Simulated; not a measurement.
# Mn2FeN2: the cost of one run

Method: DFT PBEsol, scalar-relativistic, plane waves, PAW.

## (1) Starting point

It takes space group C2/m (No. 12, monoclinic). The conventional cell has a = 5.230 Å, b = 3.030 Å, c = 5.927 Å, α = 90.00°, β = 90.14°, γ = 90.00°. Around Mn (site symmetry m) lie 3 N at 1.84 Å. Around Fe (site symmetry 2/m) lie 6 N at 2.23 to 2.25 Å. N (site symmetry m) has 3 Mn at 1.84 Å and 3 Fe at 2.23 to 2.25 Å as nearest neighbours.

Cell or atoms stand a little off a more symmetric structure (P-3m1 at a tolerance of 0.3 Å), so results at this geometry aren't those of that ideal crystal.

Coordinates:

```cif
data_structure
_symmetry_space_group_name_H-M 'C2/m'
_symmetry_Int_Tables_number 12
_cell_length_a 5.2302
_cell_length_b 3.0302
_cell_length_c 5.9273
_cell_angle_alpha 90.000
_cell_angle_beta 90.142
_cell_angle_gamma 90.000
_cell_volume 93.94
loop_
_atom_site_label
_atom_site_type_symbol
_atom_site_symmetry_multiplicity
_atom_site_Wyckoff_symbol
_atom_site_fract_x
_atom_site_fract_y
_atom_site_fract_z
_atom_site_occupancy
Mn1 Mn 4 i 0.33338 0.00000 0.16693 1
Fe1 Fe 2 c 0.00000 0.00000 0.50000 1
N1 N 4 i 0.33248 0.00000 0.73755 1
```

The structure comes from the Materials Project (structure only).

## (2) Reference: the cell as listed

File input.yaml:

```yaml
crystal:
  lattice:
    - [2.6151203308, -1.5150963246, 0.0]
    - [2.6151203308, 1.5150963246, 0.0]
    - [-0.0147385655, 0.0, 5.9273082974]
  atoms:
    - { symbol: Mn, position: [0.3333755, 0.3333755, 0.166929], spin: -4.0 }
    - { symbol: Mn, position: [0.6666245, 0.6666245, 0.833071], spin: -4.0 }
    - { symbol: Fe, position: [0.0, 0.0, 0.5], spin: 4.0 }
    - { symbol: "N", position: [0.332476, 0.332476, 0.737555] }
    - { symbol: "N", position: [0.667524, 0.667524, 0.262445] }
basis:
  ecutwfc: 420
kpoints:
  mp_grid: { grid: [14, 14, 6] }
hamiltonian:
  xc: pbesol
scf:
  occupations: { method: gaussian, width: 0.1 }
output:
  forces: true
  stress: true
  eigenvalues: true
  populations: true
  write_density: true
  write_potential: true
  elf: true
  volumetric_format: npy
magnetization:
  spin_polarized: true
```

On the command line:

```bash
$ dft run input.yaml --threads 1 --pin off --max-ram 2560MiB --backend cpu --events-out ev --progress --plain --runs-dir out
```

What time and memory should one allow on 1 thread of Intel Xeon at 2.70GHz, shared host?

About 3.2 min, with a peak of 1.1 GiB.
